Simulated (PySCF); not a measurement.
**[BiF2]+: forces at shaken geometries**

Aim: move all atoms of relaxed [BiF2]+ at random and read energies and forces. The structure is generated, not taken from experiment.

Method: BP86, Bi def2-SVP with ECP60, F def2-SVP; scalar-relativistic core potentials, no spin–orbit coupling; program: PySCF 2.14.0.

3 further runs of the same task are left out: 2 for a known fault of the program, 1 that didn't finish. Runs told in other sessions of the task aren't counted.

## (1) The system as given

3 atoms, charge 1, spin multiplicity 1.

Bond lengths: Bi1–F2 2.001 Å, Bi1–F3 2.001 Å. Angles: F2–Bi1–F3 95.8°.

As a file:

```xyz
3
BiF2
Bi    0.0000    0.0000   -0.4836
F     1.4847    0.0000    0.8579
F    -1.4847    0.0000    0.8579
```

Formal oxidation states: Bi +3. An earlier session relaxed this geometry at BP86, Bi def2-SVP with ECP60, F def2-SVP (singlet, point group C2v).

Its energy there is -414.031351 Eh.

## (2) Atoms moved at random, σ = 0.03 Å

File run.py (the lines that set the calculation):

```python
mol = gto.M(atom='''
Bi     0.02247     0.00603    -0.48514
F      1.45992    -0.01494     0.86039
F     -1.48239     0.00890     0.85706''',
    basis={'Bi': 'def2-SVP', 'F': 'def2-SVP'},
    ecp={'Bi': 'def2-SVP'},
    charge=1, spin=0)
mf = dft.RKS(mol, xc='B88,P86')
mf.grids.atom_grid = (50, 194)
mf = mf.density_fit()  # fitting sets: Bi def2-universal-JKFIT, F def2-universal-JKFIT
mf.conv_tol = 1e-08; mf.max_cycle = 55
mf.kernel(dm0)  # dm0: the density of the relaxed state
```

On the command line:

```sh
$ OMP_NUM_THREADS=2 python run.py
```

Output:

```text
init E= -414.037744286742
  HOMO = -0.556664095635551  LUMO = -0.424138415880368  gap/eV = 3.60621
cycle= 1 E= -414.030479811147  delta_E= 0.00726  |g|= 0.0282  |ddm|= 0.0683
  HOMO = -0.549402661002847  LUMO = -0.425611459336103  gap/eV = 3.36853
cycle= 2 E= -414.027681119981  delta_E= 0.0028  |g|= 0.119  |ddm|= 0.123
  HOMO = -0.556176823045508  LUMO = -0.425602332233492  gap/eV = 3.55311
cycle= 3 E= -414.030673079165  delta_E= -0.00299  |g|= 0.0089  |ddm|= 0.0863
  HOMO = -0.555484103162089  LUMO = -0.425583964814518  gap/eV = 3.53476
cycle= 4 E= -414.030680242443  delta_E= -7.16e-06  |g|= 0.00884  |ddm|= 0.0145
  HOMO = -0.556141653972266  LUMO = -0.425547082472917  gap/eV = 3.55366
cycle= 5 E= -414.030696109208  delta_E= -1.59e-05  |g|= 0.000549  |ddm|= 0.00659
  HOMO = -0.556165374062191  LUMO = -0.425543984341264  gap/eV = 3.55439
cycle= 6 E= -414.030696176543  delta_E= -6.73e-08  |g|= 5.2e-05  |ddm|= 0.000611
  HOMO = -0.556167876471391  LUMO = -0.425541362058286  gap/eV = 3.55453
cycle= 7 E= -414.030696177428  delta_E= -8.85e-10  |g|= 1.43e-05  |ddm|= 0.000116
  HOMO = -0.556163620156868  LUMO = -0.425541147260667  gap/eV = 3.55442
Extra cycle  E= -414.030696177161  delta_E= 2.67e-10  |g|= 3.93e-05  |ddm|= 5.51e-05
converged SCF energy = -414.030696177161
```

Wall time 0.7 s (2 threads of Arm Neoverse V2, shared host).

Result: E = -414.030696 Eh (+0.018 eV from the relaxed state), HOMO -15.13 eV, LUMO -11.58 eV, Mulliken charge on Bi1 +1.55 e, largest force component 0.958 eV/Å. 

```csv
atom,Fx,Fy,Fz (eV/Å)
Bi1,-0.958,-0.005,-0.323
F2,0.683,0.006,0.586
F3,0.274,-0.002,-0.263
```

## (3) Atoms moved at random, σ = 0.03 Å

run.py (the lines that set the calculation), as its differences from that of step 2:

```diff
@@ -1,5 +1,5 @@
 mol = gto.M(atom='''
-Bi     0.02247     0.00603    -0.48514
-F      1.45992    -0.01494     0.86039
-F     -1.48239     0.00890     0.85706''',
+Bi     0.03057     0.03689    -0.50061
+F      1.45305    -0.02152     0.86488
+F     -1.48362    -0.01537     0.86804''',
     basis={'Bi': 'def2-SVP', 'F': 'def2-SVP'},
```

On the command line:

```sh
$ OMP_NUM_THREADS=2 python run.py
```

Output:

```text
init E= -414.024916193004
  HOMO = -0.55689046632064  LUMO = -0.428563701513376  gap/eV = 3.49195
cycle= 1 E= -414.029493097503  delta_E= -0.00458  |g|= 0.0432  |ddm|= 0.135
  HOMO = -0.539140758883203  LUMO = -0.4265316298671  gap/eV = 3.06425
cycle= 2 E= -414.022494772411  delta_E= 0.007  |g|= 0.188  |ddm|= 0.193
  HOMO = -0.5512728031194  LUMO = -0.42661827334722  gap/eV = 3.39202
cycle= 3 E= -414.029937595811  delta_E= -0.00744  |g|= 0.0154  |ddm|= 0.138
  HOMO = -0.550286243593552  LUMO = -0.426826451071754  gap/eV = 3.35951
cycle= 4 E= -414.029957258939  delta_E= -1.97e-05  |g|= 0.0153  |ddm|= 0.0258
  HOMO = -0.551407618905294  LUMO = -0.426811344787438  gap/eV = 3.39044
cycle= 5 E= -414.030004969641  delta_E= -4.77e-05  |g|= 0.0013  |ddm|= 0.0117
  HOMO = -0.551474964127848  LUMO = -0.42681828705355  gap/eV = 3.39208
cycle= 6 E= -414.030005394731  delta_E= -4.25e-07  |g|= 0.000177  |ddm|= 0.00169
  HOMO = -0.551483318400344  LUMO = -0.426816365588504  gap/eV = 3.39236
cycle= 7 E= -414.030005403579  delta_E= -8.85e-09  |g|= 2.74e-05  |ddm|= 0.000268
  HOMO = -0.55149294236214  LUMO = -0.426816686455574  gap/eV = 3.39261
Extra cycle  E= -414.030005402322  delta_E= 1.26e-09  |g|= 8.23e-05  |ddm|= 9.24e-05
converged SCF energy = -414.030005402322
```

Wall time 0.7 s (2 threads of Arm Neoverse V2, shared host).

Read off: E = -414.030005 Eh (+0.037 eV from the relaxed state), HOMO -15.01 eV, LUMO -11.61 eV, Mulliken charge on Bi1 +1.55 e, largest force component 1.287 eV/Å. 

```csv
atom,Fx,Fy,Fz (eV/Å)
Bi1,-1.287,-0.084,0.217
F2,0.626,0.025,0.469
F3,0.661,0.059,-0.687
```

## (4) Atoms moved at random, σ = 0.03 Å

run.py (the lines that set the calculation), as its differences from that of step 3:

```diff
@@ -1,5 +1,5 @@
 mol = gto.M(atom='''
-Bi     0.03057     0.03689    -0.50061
-F      1.45305    -0.02152     0.86488
-F     -1.48362    -0.01537     0.86804''',
+Bi    -0.03057     0.02163    -0.47272
+F      1.51093    -0.05564     0.84565
+F     -1.48036     0.03402     0.85938''',
     basis={'Bi': 'def2-SVP', 'F': 'def2-SVP'},
```

On the command line:

```sh
$ OMP_NUM_THREADS=2 python run.py
```

Output:

```text
init E= -414.031220126481
  HOMO = -0.55858595441251  LUMO = -0.426436424604578  gap/eV = 3.59597
cycle= 1 E= -414.029869557925  delta_E= 0.00135  |g|= 0.0406  |ddm|= 0.118
  HOMO = -0.542435047532195  LUMO = -0.425941626053667  gap/eV = 3.16995
cycle= 2 E= -414.023453084317  delta_E= 0.00642  |g|= 0.18  |ddm|= 0.181
  HOMO = -0.55417292576038  LUMO = -0.425990253827322  gap/eV = 3.48803
cycle= 3 E= -414.03026155699  delta_E= -0.00681  |g|= 0.0131  |ddm|= 0.13
  HOMO = -0.553698731021703  LUMO = -0.426133206042326  gap/eV = 3.47123
cycle= 4 E= -414.030278275863  delta_E= -1.67e-05  |g|= 0.0123  |ddm|= 0.0204
  HOMO = -0.554583284215186  LUMO = -0.426112437665473  gap/eV = 3.49587
cycle= 5 E= -414.030309049788  delta_E= -3.08e-05  |g|= 0.000971  |ddm|= 0.00939
  HOMO = -0.554616142940067  LUMO = -0.426109485337008  gap/eV = 3.49684
cycle= 6 E= -414.030309374771  delta_E= -3.25e-07  |g|= 0.000124  |ddm|= 0.00124
  HOMO = -0.554621774137733  LUMO = -0.426107655181863  gap/eV = 3.49705
cycle= 7 E= -414.030309379414  delta_E= -4.64e-09  |g|= 1.98e-05  |ddm|= 0.000219
  HOMO = -0.554627566999149  LUMO = -0.426107647431664  gap/eV = 3.49721
Extra cycle  E= -414.030309379003  delta_E= 4.11e-10  |g|= 4.86e-05  |ddm|= 6.85e-05
converged SCF energy = -414.030309379003
```

Wall time 0.7 s (2 threads of Arm Neoverse V2, shared host).

Read off: E = -414.030309 Eh (+0.028 eV from the relaxed state), HOMO -15.09 eV, LUMO -11.59 eV, Mulliken charge on Bi1 +1.55 e, largest force component 1.189 eV/Å. 

| atom | Fx | Fy | Fz (eV/Å) |
| --- | --- | --- | --- |
| Bi1 | 1.189 | -0.050 | -0.221 |
| F2 | -0.538 | 0.053 | -0.411 |
| F3 | -0.651 | -0.003 | 0.633 |

## (5) Results

| σ (Å) | energy rise (eV) | harmonic estimate −½ F·u (eV) | largest force component (eV/Å) |
| --- | --- | --- | --- |
| 0.03 | 0.018 | 0.018 | 0.96 |
| 0.03 | 0.037 | 0.035 | 1.29 |
| 0.03 | 0.028 | 0.027 | 1.19 |

Every displacement raises the energy. For a harmonic well the rise equals −½ F·u; the two differ by at most 5 % here (a move with σ = 0.03 Å), from anharmonicity, the grid and the small forces left at the relaxed point. The bases are small and lack diffuse functions. Spin–orbit coupling is left out.
